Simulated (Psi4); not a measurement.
# InHCl (SMILES [Cl][InH]): USCAN/def2-TZVPP (core potential, sweep point 4)

What is the vertical electron affinity of InHCl at USCAN/def2-TZVPP (core potential, sweep point 4)? 

Program for the calculation: Psi4 1.11.

## 1. The system as given

The species is InHCl (3 atoms), meant as a doublet with charge 0. As SMILES, `[Cl][InH]`. Geometry: relaxed at PBE0-D4/def2-TZVP.

Bond lengths: Cl1–In2 2.365 Å, In2–H3 1.773 Å. Angles: Cl1–In2–H3 115.3°.

## 2. A single-point energy at USCAN/def2-TZVPP (core potential, sweep point 4)

The input, job.inp:

```
memory 1600 mb

molecule mol {
  0 2
  Cl    -1.649800     0.396800    -0.867400
  In     0.409500     0.542400     0.286100
  H      1.229400    -1.003900     0.568100
  symmetry c1
}

set {
  basis def2-TZVPP
  reference uks
  puream true
  scf_type pk
  dft_radial_points 99
  dft_spherical_points 590
  maxiter 150
}

e_tot, wfn = energy("scan", return_wfn=True)
print_variables()
```

Launch:

```bash
$ psi4 -i job.inp -o job.out -n 1
```

job.out:

```text
[...]
    !!!  WARNING: ECP capability is in beta. Please check occupations closely.  !!!
[...]
  Running in c1 symmetry.
[...]
  Nuclear repulsion =   88.717601164286492
[...]
  Multiplicity = 2
[...]
  Nalpha       = 20
  Nbeta        = 19
[...]
    Number of basis functions: 106
[...]
   @UKS iter   1:  -650.87974028736187   -7.62998e-01   6.27075e-03 ADIIS/DIIS
[...]
   @UKS iter  10:  -651.05693163581498   -3.26868e-08   6.92974e-07 DIIS
[...]
   @S^2 Observed:                7.594918139E-01
[...]
    Orbital Energies [Eh]
    ---------------------
    Alpha Occupied:
       1A   -101.185185     2A     -9.332982     3A     -7.075451
       4A     -7.071249     5A     -7.070783     6A     -4.648786
       7A     -3.049192     8A     -3.042373     9A     -3.039783
      10A     -0.766888    11A     -0.733550    12A     -0.730694
      13A     -0.728404    14A     -0.726220    15A     -0.706072
      16A     -0.406828    17A     -0.316448    18A     -0.283600
      19A     -0.281225    20A     -0.209794
    Alpha Virtual:
      21A     -0.099496    22A     -0.021827    23A      0.028614
      24A      0.087150    25A      0.093555    26A      0.110753
[...]
  @UKS Final Energy:  -651.05693163581498
   => Energetics <=
    Nuclear Repulsion Energy =             88.7176011642864921
    One-Electron Energy =               -1148.4581097448003675
    Two-Electron Energy =                 454.1353290900012780
    DFT Exchange-Correlation Energy =     -45.4517521453023079
    Empirical Dispersion Energy =           0.0000000000000000
    VV10 Nonlocal Energy =                  0.0000000000000000
    Total Energy =                       -651.0569316358149763
[...]
 Multipole Moments:
 ------------------------------------------------------------------------------------
     Multipole            Electronic (a.u.)      Nuclear  (a.u.)        Total (a.u.)
 ------------------------------------------------------------------------------------
 L = 1.  Multiply by 2.5417464519 to convert [e a0] to [Debye]
 Dipole X            :         35.3949415          -34.3160511            1.0788904
 Dipole Y            :          4.5604588           -4.3716373            0.1888215
 Dipole Z            :          0.0000010            0.0000000            0.0000010
 Magnitude           :                                                    1.0952890
[...]
```

Run time: 15 s. Hardware: 1 thread of Intel Xeon 6975P-C (Granite Rapids), shared host; peak memory 0.62 GiB.

## 3. The singlet anion at the same level

The input, calc.dat:

```
memory 1600 mb

molecule mol {
  -1 1
  Cl    -1.649800     0.396800    -0.867400
  In     0.409500     0.542400     0.286100
  H      1.229400    -1.003900     0.568100
  symmetry c1
}

set basis def2-TZVPP
set reference rks
set puream true
set scf_type pk
set dft_radial_points 99
set dft_spherical_points 590

energy('scan')
print_variables()
```

Launch:

```bash
$ psi4 calc.dat calc.out -n 1
```

calc.out:

```text
[...]
    !!!  WARNING: ECP capability is in beta. Please check occupations closely.  !!!
[...]
  Running in c1 symmetry.
[...]
  Nuclear repulsion =   88.717601164286492
[...]
  Multiplicity = 1
[...]
  Nalpha       = 20
  Nbeta        = 20
[...]
    Number of basis functions: 106
[...]
   @RKS iter   1:  -650.80689206589182   -6.90150e-01   7.47585e-03 ADIIS/DIIS
[...]
   @RKS iter   9:  -651.11522031423328   -9.49949e-08   6.57362e-07 DIIS
[...]
    Orbital Energies [Eh]
    ---------------------
    Doubly Occupied:
       1A   -100.985238     2A     -9.134439     3A     -6.875183
       4A     -6.873493     5A     -6.872202     6A     -4.402342
       7A     -2.802589     8A     -2.796560     9A     -2.792253
      10A     -0.560368    11A     -0.485309    12A     -0.484791
      13A     -0.480572    14A     -0.478493    15A     -0.471364
      16A     -0.181595    17A     -0.100223    18A     -0.096401
      19A     -0.087591    20A      0.032842
[...]
  @RKS Final Energy:  -651.11522031423328
   => Energetics <=
    Nuclear Repulsion Energy =             88.7176011642864921
    One-Electron Energy =               -1157.0971134452570368
    Two-Electron Energy =                 462.9340515152925946
    DFT Exchange-Correlation Energy =     -45.6697595485552554
    Empirical Dispersion Energy =           0.0000000000000000
    VV10 Nonlocal Energy =                  0.0000000000000000
    Total Energy =                       -651.1152203142332837
[...]
 Multipole Moments:
 ------------------------------------------------------------------------------------
     Multipole            Electronic (a.u.)      Nuclear  (a.u.)        Total (a.u.)
 ------------------------------------------------------------------------------------
 L = 1.  Multiply by 2.5417464519 to convert [e a0] to [Debye]
 Dipole X            :         34.5245448          -34.3160511            0.2084937
 Dipole Y            :          4.3758448           -4.3716373            0.0042075
 Dipole Z            :         -0.0000345            0.0000000           -0.0000345
 Magnitude           :                                                    0.2085362
[...]
```

It took 9.9 s on 1 thread of Intel Xeon 6975P-C (Granite Rapids), shared host; peak memory 0.62 GiB.

## 4. Results

At USCAN/def2-TZVPP (core potential, sweep point 4):

| quantity | value |
| --- | --- |
| doublet InHCl: total energy | -651.05693 Eh |
| doublet InHCl: dipole moment | 2.78 D |
| doublet InHCl: HOMO energy (highest over α and β) | -5.71 eV |
| doublet InHCl: LUMO energy (lowest over α and β) | -3.96 eV |
| doublet InHCl: ⟨S²⟩ | 0.759 |
| singlet anion: total energy | -651.11522 Eh |
| singlet anion: HOMO energy | 0.89 eV |
| singlet anion: LUMO energy | 2.73 eV |
| singlet anion: HOMO–LUMO gap (to an unbound level, set by the basis) | 1.83 eV |
| vertical electron affinity (to the singlet anion) | 1.586 eV |

**Reading.** At fixed nuclei the extra electron is bound by 1.59 eV (37 kcal/mol). The HOMO (singlet anion) lies at positive energy, 0.89 eV, as semi-local functionals often give for anions; only total energies tell whether the electron is bound.
